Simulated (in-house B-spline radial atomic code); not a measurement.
# At³⁺: excited configurations

How much energy does it take to promote electrons of At³⁺ to other shells? Each configuration is solved by itself and compared with the reference.

Program: in-house B-spline radial atomic code version 1. Level of theory: scalar-relativistic (spin-free one-electron X2C) LC-wPBE, spin-polarised, spherical density, exact exchange averaged over the configuration, Fermi nucleus, basis-set limit. These are calculated values, not measurements, unless marked.

## Step 1: Starting point

```
element       : astatine (Z = 85)
charge        : +3
electrons     : 82
configuration : [Xe] 4f14 5d10 6s2 6p2
Hamiltonian   : scalar-relativistic (X2C)
nucleus       : Fermi, rms radius 5.539 fm
```

Outer shells as boxes (Hund's rule):

[Xe] 4f14 5d10 6s2 6p2
```
[Xe] core
4f [↑↓][↑↓][↑↓][↑↓][↑↓][↑↓][↑↓]
5d [↑↓][↑↓][↑↓][↑↓][↑↓]
6s [↑↓]
6p [↑ ][↑ ][  ]
```

Where spins are not typed, each open shell is filled with up spins first.

Settings, as recorded:

```ini
Z = 85
electrons = 82.0
configuration = [Xe] 4f14 5d10 6s2 6p2
hamiltonian = x2c
method = lc_wpbe
spin_polarised = True
nucleus = fermi
rms_radius = 5.539118752509976
mass_number = 210
atomic_mass = 209.987147423
speed_of_light = 137.035999084
exact_exchange = averaged over the configuration
```

The reference is known from an earlier run: -22871.585533 hartree in all. Up to eight levels, counted from the top:

```
orbital  occupation  energy (eV)  <r> (bohr)
5s down           1      -221.75      0.7904
  5p up           3      -153.68      0.8945
5p down           3      -153.53      0.8939
  5d up           5      -74.863       1.118
5d down           5      -74.492       1.109
  6s up           1      -53.009       1.871
6s down           1      -50.229       1.842
  6p up           2      -37.356       2.234
```

## Step 2: Run with [Xe] 4f14 5d10 6s2 6p1 7p1

The settings differ from step 1 so:

```diff
@@ -2,3 +2,3 @@
 electrons = 82.0
-configuration = [Xe] 4f14 5d10 6s2 6p2
+configuration = [Xe] 4f14 5d10 6s2 6p1 7p1
 hamiltonian = x2c
```

Command:

```console
$ python run_scf.py task.json out
```

One command runs all members of the session, one after another, from task.json.

Results of the run (chosen fields of its result record, rounded):

```text
{
  "status": "converged",
  "scf [iteration, energy, orbital gradient]": [
    [1, -22869.0730386, 1.01],
    [2, -22870.6934226, 0.0817],
    [3, -22870.8148549, 0.0299],
    [4, -22870.8265505, 0.0153],
    [5, -22870.8267883, 0.0117],
    [6, -22870.8263167, 0.00827],
    [7, -22870.8256136, 0.00472],
    [8, -22870.8251052, 0.000354],
    [9, -22870.8251129, 0.000168],
    [10, -22870.8251156, 8.93e-05],
    [11, -22870.8251162, 3.01e-05],
    [12, -22870.8251163, 8.47e-06],
    [13, -22870.8251163, 2.42e-06],
    [14, -22870.8251163, 6.65e-07]
  ],
  "energy [hartree]": {"total": -22870.8251164, "kinetic": 27002.3811839, "nuclear": -58110.1772724, "coulomb": 8656.54463999, "exact_exchange": -17.7235546987, "xc": -401.850113212},
  "orbitals [hartree, bohr; first row names the columns]": [
    ["name", "occ", "eps", "<r>"],
    ["1s up", 1.0, -3510.9216, 0.014396],
    ["1s down", 1.0, -3510.9203, 0.014396],
    ["2s up", 1.0, -637.58833, 0.063371],
    ["2s down", 1.0, -637.58789, 0.063371],
    ["2p up", 3.0, -545.79218, 0.058099],
    ["2p down", 3.0, -545.79126, 0.058099],
    ["3s up", 1.0, -156.7672, 0.16529],
    ["3s down", 1.0, -156.76647, 0.16529],
    ["3p up", 3.0, -130.56624, 0.16746],
    ["3p down", 3.0, -130.5654, 0.16746],
    ["3d up", 5.0, -103.59783, 0.15276],
    ["3d down", 5.0, -103.59707, 0.15276],
    ["4s up", 1.0, -38.103123, 0.36324],
    ["4s down", 1.0, -38.101921, 0.36324],
    ["4p up", 3.0, -29.461795, 0.38716],
    ["4p down", 3.0, -29.460517, 0.38715],
    ["4d up", 5.0, -19.434444, 0.4065],
    ["4d down", 5.0, -19.432967, 0.40648],
    ["5s up", 1.0, -8.345821, 0.79028],
    ["5s down", 1.0, -8.3419798, 0.79027],
    ["5p up", 3.0, -5.838067, 0.89396],
    ["5p down", 3.0, -5.8340441, 0.89361],
    ["4f up", 7.0, -8.6562761, 0.41797],
    ["4f down", 7.0, -8.6545979, 0.41793],
    ["5d up", 5.0, -2.9362067, 1.1115],
    ["5d down", 5.0, -2.9269104, 1.1067],
    ["6s up", 1.0, -2.0706723, 1.8246],
    ["6s down", 1.0, -2.0128215, 1.8152],
    ["6p up", 1.0, -1.2453195, 3.2954],
    ["7p up", 1.0, -0.87736445, 3.4534]
  ],
  "sum_r [bohr^k]": {"-1": 714.2889, "1": 44.75558, "2": 63.26153},
  "energy_minus_base [hartree]": 0.76041666
}
```

It took 7.3 s on 1 thread, shared host.

energy_minus_base is the energy less that of the reference run.

## Step 3: Run with [Kr] 4d9 4f14 5s2 5p6 5d10 6s2 6p2 7f1

The settings differ from step 2 so:

```diff
@@ -2,3 +2,3 @@
 electrons = 82.0
-configuration = [Xe] 4f14 5d10 6s2 6p1 7p1
+configuration = [Kr] 4d9 4f14 5s2 5p6 5d10 6s2 6p2 7f1
 hamiltonian = x2c
```

Result record:

```text
{
  "status": "converged",
  "scf [iteration, energy, orbital gradient]": [
    [1, -22849.6739566, 1.01],
    [2, -22851.8988073, 0.129],
    [3, -22852.2091947, 0.0311],
    [4, -22852.2256057, 0.0136],
    [5, -22852.2277743, 0.00343],
    [6, -22852.2279808, 0.000476],
    [7, -22852.2279847, 8.15e-05],
    [8, -22852.2279849, 2.41e-05],
    [9, -22852.2279849, 1.1e-06],
    [10, -22852.2279849, 1.77e-07]
  ],
  "energy [hartree]": {"total": -22852.2279849, "kinetic": 26984.7652596, "nuclear": -58002.3992009, "coulomb": 8583.07734484, "exact_exchange": -17.4774284404, "xc": -400.19396002},
  "orbitals [hartree, bohr; first row names the columns]": [
    ["name", "occ", "eps", "<r>"],
    ["1s up", 1.0, -3512.2129, 0.014396],
    ["1s down", 1.0, -3512.2104, 0.014396],
    ["2s up", 1.0, -638.9028, 0.063369],
    ["2s down", 1.0, -638.86649, 0.063367],
    ["2p up", 3.0, -547.10892, 0.058096],
    ["2p down", 3.0, -547.07818, 0.058094],
    ["3s up", 1.0, -157.93431, 0.16525],
    ["3s down", 1.0, -157.91871, 0.16525],
    ["3p up", 3.0, -131.73335, 0.16741],
    ["3p down", 3.0, -131.71584, 0.1674],
    ["3d up", 5.0, -104.79041, 0.15268],
    ["3d down", 5.0, -104.76105, 0.15269],
    ["4s up", 1.0, -39.135959, 0.36236],
    ["4s down", 1.0, -39.070098, 0.36238],
    ["4p up", 3.0, -30.465359, 0.38577],
    ["4p down", 3.0, -30.399795, 0.38584],
    ["4d up", 5.0, -20.415082, 0.40404],
    ["4d down", 4.0, -20.351146, 0.40423],
    ["4f up", 7.0, -9.6159697, 0.41217],
    ["4f down", 7.0, -9.5611431, 0.41242],
    ["5s up", 1.0, -8.9065437, 0.77979],
    ["5s down", 1.0, -8.885984, 0.78046],
    ["5p up", 3.0, -6.3330595, 0.8778],
    ["5p down", 3.0, -6.3163797, 0.87794],
    ["5d up", 5.0, -3.3361212, 1.0756],
    ["5d down", 5.0, -3.3148836, 1.0695],
    ["6s up", 1.0, -2.3307536, 1.781],
    ["6s down", 1.0, -2.2215838, 1.7592],
    ["6p up", 2.0, -1.6949216, 2.0896],
    ["7f up", 1.0, -0.28374445, 9.2504]
  ],
  "sum_r [bohr^k]": {"-1": 713.025, "1": 50.3375, "2": 140.0237},
  "energy_minus_base [hartree]": 19.3575481
}
```

Wall time 5.5 s (1 thread, shared host).

## Step 4: Configuration [Kr] 4d9 4f14 5s2 5p6 5d10 6s2 6p2 7d1

The settings differ from step 3 so:

```diff
@@ -2,3 +2,3 @@
 electrons = 82.0
-configuration = [Kr] 4d9 4f14 5s2 5p6 5d10 6s2 6p2 7f1
+configuration = [Kr] 4d9 4f14 5s2 5p6 5d10 6s2 6p2 7d1
 hamiltonian = x2c
```

Result record:

```text
{
  "status": "converged",
  "scf [iteration, energy, orbital gradient]": [
    [1, -22849.9069743, 1.01],
    [2, -22852.0711965, 0.129],
    [3, -22852.3964797, 0.0313],
    [4, -22852.4127378, 0.0136],
    [5, -22852.4147118, 0.0033],
    [6, -22852.4149371, 0.000522],
    [7, -22852.4149412, 9.05e-05],
    [8, -22852.4149414, 2.17e-05],
    [9, -22852.4149414, 1.32e-06],
    [10, -22852.4149414, 1.42e-07]
  ],
  "energy [hartree]": {"total": -22852.4149414, "kinetic": 26984.9512817, "nuclear": -58007.475253, "coulomb": 8587.7982643, "exact_exchange": -17.4788229405, "xc": -400.210411484},
  "orbitals [hartree, bohr; first row names the columns]": [
    ["name", "occ", "eps", "<r>"],
    ["1s up", 1.0, -3512.1531, 0.014396],
    ["1s down", 1.0, -3512.1505, 0.014396],
    ["2s up", 1.0, -638.84322, 0.063369],
    ["2s down", 1.0, -638.80669, 0.063367],
    ["2p up", 3.0, -547.04925, 0.058096],
    ["2p down", 3.0, -547.01834, 0.058094],
    ["3s up", 1.0, -157.87575, 0.16525],
    ["3s down", 1.0, -157.86023, 0.16525],
    ["3p up", 3.0, -131.67479, 0.16741],
    ["3p down", 3.0, -131.65736, 0.1674],
    ["3d up", 5.0, -104.73178, 0.15269],
    ["3d down", 5.0, -104.70239, 0.15269],
    ["4s up", 1.0, -39.077718, 0.36236],
    ["4s down", 1.0, -39.011798, 0.36238],
    ["4p up", 3.0, -30.407133, 0.38577],
    ["4p down", 3.0, -30.341503, 0.38584],
    ["4d up", 5.0, -20.356893, 0.40404],
    ["4d down", 4.0, -20.292858, 0.40423],
    ["4f up", 7.0, -9.5578942, 0.41218],
    ["4f down", 7.0, -9.5029932, 0.41243],
    ["5s up", 1.0, -8.8492649, 0.77978],
    ["5s down", 1.0, -8.8285261, 0.78049],
    ["5p up", 3.0, -6.2756722, 0.87774],
    ["5p down", 3.0, -6.2591311, 0.87797],
    ["5d up", 5.0, -3.2782777, 1.0755],
    ["5d down", 5.0, -3.2577264, 1.0695],
    ["6s up", 1.0, -2.2746663, 1.7835],
    ["6s down", 1.0, -2.1641371, 1.7605],
    ["6p up", 2.0, -1.6417623, 2.0939],
    ["7d up", 1.0, -0.47058259, 5.8938]
  ],
  "sum_r [bohr^k]": {"-1": 713.0847, "1": 46.99299, "2": 81.5327},
  "energy_minus_base [hartree]": 19.1705916
}
```

Wall time 5.5 s (1 thread, shared host).

## Step 5: Run with [Xe] 4f14 5d10 6s1 6p2 6f1

The settings differ from step 4 so:

```diff
@@ -2,3 +2,3 @@
 electrons = 82.0
-configuration = [Kr] 4d9 4f14 5s2 5p6 5d10 6s2 6p2 7d1
+configuration = [Xe] 4f14 5d10 6s1 6p2 6f1
 hamiltonian = x2c
```

Result record:

```text
{
  "status": "converged",
  "scf [iteration, energy, orbital gradient]": [
    [1, -22868.2550732, 1.01],
    [2, -22870.0129754, 0.0803],
    [3, -22870.1121376, 0.0299],
    [4, -22870.1213198, 0.0132],
    [5, -22870.1225983, 0.0026],
    [6, -22870.1227238, 0.000385],
    [7, -22870.1227275, 6.18e-05],
    [8, -22870.1227276, 1.47e-05],
    [9, -22870.1227276, 2.74e-06],
    [10, -22870.1227276, 2.14e-07]
  ],
  "energy [hartree]": {"total": -22870.1227276, "kinetic": 27000.9833614, "nuclear": -58100.4771984, "coulomb": 8648.94068916, "exact_exchange": -17.7362046316, "xc": -401.83337511},
  "orbitals [hartree, bohr; first row names the columns]": [
    ["name", "occ", "eps", "<r>"],
    ["1s up", 1.0, -3511.0246, 0.014396],
    ["1s down", 1.0, -3511.0202, 0.014396],
    ["2s up", 1.0, -637.68564, 0.063371],
    ["2s down", 1.0, -637.68401, 0.063371],
    ["2p up", 3.0, -545.88946, 0.058098],
    ["2p down", 3.0, -545.88709, 0.058099],
    ["3s up", 1.0, -156.86344, 0.16529],
    ["3s down", 1.0, -156.86098, 0.16529],
    ["3p up", 3.0, -130.66247, 0.16746],
    ["3p down", 3.0, -130.65984, 0.16745],
    ["3d up", 5.0, -103.69395, 0.15276],
    ["3d down", 5.0, -103.69163, 0.15276],
    ["4s up", 1.0, -38.199693, 0.36324],
    ["4s down", 1.0, -38.195971, 0.36324],
    ["4p up", 3.0, -29.558355, 0.38716],
    ["4p down", 3.0, -29.554325, 0.38713],
    ["4d up", 5.0, -19.53104, 0.4065],
    ["4d down", 5.0, -19.526401, 0.40645],
    ["5s up", 1.0, -8.4422198, 0.79024],
    ["5s down", 1.0, -8.4307307, 0.79023],
    ["5p up", 3.0, -5.934382, 0.89413],
    ["5p down", 3.0, -5.9196694, 0.89173],
    ["4f up", 7.0, -8.7528345, 0.41797],
    ["4f down", 7.0, -8.7475965, 0.41787],
    ["5d up", 5.0, -3.0347996, 1.1133],
    ["5d down", 5.0, -3.002931, 1.0999],
    ["6s up", 1.0, -2.1932849, 1.8253],
    ["6p up", 2.0, -1.5843842, 2.1435],
    ["6f up", 1.0, -0.41943284, 5.7708]
  ],
  "sum_r [bohr^k]": {"-1": 714.1702, "1": 46.21891, "2": 79.25777},
  "energy_minus_base [hartree]": 1.46280544
}
```

It took 5.1 s on 1 thread, shared host.

## Step 6: Configuration [Xe] 4f14 5d10 5f1 6s2 6p1

The settings differ from step 5 so:

```diff
@@ -2,3 +2,3 @@
 electrons = 82.0
-configuration = [Xe] 4f14 5d10 6s1 6p2 6f1
+configuration = [Xe] 4f14 5d10 5f1 6s2 6p1
 hamiltonian = x2c
```

Result record:

```text
{
  "status": "converged",
  "scf [iteration, energy, orbital gradient]": [
    [1, -22868.9965918, 1.01],
    [2, -22870.6435281, 0.0795],
    [3, -22870.8306714, 0.0304],
    [4, -22870.8478029, 0.0132],
    [5, -22870.8494759, 0.00283],
    [6, -22870.8497384, 0.000744],
    [7, -22870.8497498, 8.56e-05],
    [8, -22870.8497499, 1.54e-05],
    [9, -22870.8497499, 5.33e-06],
    [10, -22870.8497499, 5.24e-07]
  ],
  "energy [hartree]": {"total": -22870.8497499, "kinetic": 27002.2629052, "nuclear": -58122.0628732, "coulomb": 8668.63495152, "exact_exchange": -17.7234457899, "xc": -401.961287641},
  "orbitals [hartree, bohr; first row names the columns]": [
    ["name", "occ", "eps", "<r>"],
    ["1s up", 1.0, -3510.7801, 0.014396],
    ["1s down", 1.0, -3510.7792, 0.014396],
    ["2s up", 1.0, -637.44276, 0.063371],
    ["2s down", 1.0, -637.44258, 0.063371],
    ["2p up", 3.0, -545.64695, 0.058098],
    ["2p down", 3.0, -545.6464, 0.058098],
    ["3s up", 1.0, -156.61747, 0.16529],
    ["3s down", 1.0, -156.61635, 0.16529],
    ["3p up", 3.0, -130.41654, 0.16745],
    ["3p down", 3.0, -130.41533, 0.16745],
    ["3d up", 5.0, -103.4483, 0.15276],
    ["3d down", 5.0, -103.44735, 0.15276],
    ["4s up", 1.0, -37.952945, 0.36324],
    ["4s down", 1.0, -37.951689, 0.36324],
    ["4p up", 3.0, -29.311579, 0.38715],
    ["4p down", 3.0, -29.310357, 0.38715],
    ["4d up", 5.0, -19.284075, 0.40648],
    ["4d down", 5.0, -19.282742, 0.40647],
    ["5s up", 1.0, -8.1931381, 0.79042],
    ["5s down", 1.0, -8.1885559, 0.79019],
    ["5p up", 3.0, -5.6863063, 0.89451],
    ["5p down", 3.0, -5.6800345, 0.89368],
    ["4f up", 7.0, -8.5054717, 0.41794],
    ["4f down", 7.0, -8.5037867, 0.41791],
    ["5d up", 5.0, -2.7902929, 1.1162],
    ["5d down", 5.0, -2.7744303, 1.1091],
    ["5f up", 1.0, -0.64352021, 2.6898],
    ["6s up", 1.0, -1.9513892, 1.8551],
    ["6s down", 1.0, -1.8817782, 1.8369],
    ["6p up", 1.0, -1.3935885, 2.2259]
  ],
  "sum_r [bohr^k]": {"-1": 714.4284, "1": 43.01157, "2": 49.50796},
  "energy_minus_base [hartree]": 0.73578309
}
```

It took 5.2 s on 1 thread, shared host.

## Step 7: [Kr] 4d9 4f14 5s2 5p6 5d10 6s2 6p2 7p1

The settings differ from step 6 so:

```diff
@@ -2,3 +2,3 @@
 electrons = 82.0
-configuration = [Xe] 4f14 5d10 5f1 6s2 6p1
+configuration = [Kr] 4d9 4f14 5s2 5p6 5d10 6s2 6p2 7p1
 hamiltonian = x2c
```

Result record:

```text
{
  "status": "converged",
  "scf [iteration, energy, orbital gradient]": [
    [1, -22850.1127981, 1.01],
    [2, -22852.2523345, 0.128],
    [3, -22852.5880292, 0.0303],
    [4, -22852.6052272, 0.0136],
    [5, -22852.6074776, 0.00318],
    [6, -22852.6077029, 0.000481],
    [7, -22852.6077073, 8.33e-05],
    [8, -22852.6077075, 3.82e-05],
    [9, -22852.6077075, 1.03e-06],
    [10, -22852.6077075, 1.44e-07]
  ],
  "energy [hartree]": {"total": -22852.6077076, "kinetic": 26985.184827, "nuclear": -58012.0014456, "coulomb": 8591.91048195, "exact_exchange": -17.4798862497, "xc": -400.221684578},
  "orbitals [hartree, bohr; first row names the columns]": [
    ["name", "occ", "eps", "<r>"],
    ["1s up", 1.0, -3512.1003, 0.014396],
    ["1s down", 1.0, -3512.0975, 0.014396],
    ["2s up", 1.0, -638.79194, 0.063369],
    ["2s down", 1.0, -638.75551, 0.063367],
    ["2p up", 3.0, -546.99794, 0.058096],
    ["2p down", 3.0, -546.967, 0.058094],
    ["3s up", 1.0, -157.82475, 0.16525],
    ["3s down", 1.0, -157.80915, 0.16525],
    ["3p up", 3.0, -131.62379, 0.16741],
    ["3p down", 3.0, -131.60626, 0.1674],
    ["3d up", 5.0, -104.68081, 0.15269],
    ["3d down", 5.0, -104.65141, 0.15269],
    ["4s up", 1.0, -39.026787, 0.36236],
    ["4s down", 1.0, -38.960783, 0.36238],
    ["4p up", 3.0, -30.356233, 0.38578],
    ["4p down", 3.0, -30.290491, 0.38584],
    ["4d up", 5.0, -20.306042, 0.40405],
    ["4d down", 4.0, -20.241891, 0.40423],
    ["4f up", 7.0, -9.5070587, 0.41218],
    ["4f down", 7.0, -9.4520429, 0.41243],
    ["5s up", 1.0, -8.7986991, 0.7798],
    ["5s down", 1.0, -8.7779641, 0.7805],
    ["5p up", 3.0, -6.2252468, 0.87784],
    ["5p down", 3.0, -6.2086414, 0.878],
    ["5d up", 5.0, -3.2287398, 1.076],
    ["5d down", 5.0, -3.2075219, 1.0697],
    ["6s up", 1.0, -2.2273817, 1.7816],
    ["6s down", 1.0, -2.1161068, 1.7623],
    ["6p up", 2.0, -1.5936032, 2.0914],
    ["7p up", 1.0, -0.66688309, 4.5123]
  ],
  "sum_r [bohr^k]": {"-1": 713.1379, "1": 45.6105, "2": 65.20927},
  "energy_minus_base [hartree]": 18.9778255
}
```

It took 5.5 s on 1 thread, shared host.

## Step 8: Energies above the reference

| net move | configuration | 2|M_S|+1 | energy above the reference (eV) | largest <r> (bohr) |
| --- | --- | --- | --- | --- |
| 6p → 5f | [Xe] 4f14 5d10 5f1 6s2 6p1 | 3 | 20.022 | 2.69 |
| 6p → 7p | [Xe] 4f14 5d10 6s2 6p1 7p1 | 3 | 20.692 | 3.45 |
| 6s → 6f | [Xe] 4f14 5d10 6s1 6p2 6f1 | 5 | 39.805 | 5.77 |
| 4d → 7p | [Kr] 4d9 4f14 5s2 5p6 5d10 6s2 6p2 7p1 | 5 | 516.41 | 4.51 |
| 4d → 7d | [Kr] 4d9 4f14 5s2 5p6 5d10 6s2 6p2 7d1 | 5 | 521.66 | 5.89 |
| 4d → 7f | [Kr] 4d9 4f14 5s2 5p6 5d10 6s2 6p2 7f1 | 5 | 526.75 | 9.25 |

**Reading.** At the bottom stands 6p → 5f (20.022 eV), at the top 4d → 7f (526.75 eV). 3 of them lie more than 60 % above minus the reference's highest level (37.356 eV), in the range where a state can decay by emitting an electron. Two partly filled shells share a symmetry and can mix in the average, which may lower the energy, for: 6p → 7p; 4d → 7p. The reference has 2|M_S|+1 = 3; 4 of the configurations differ from it in spin. These are spherical averages at the typed spins, not spectroscopic levels.
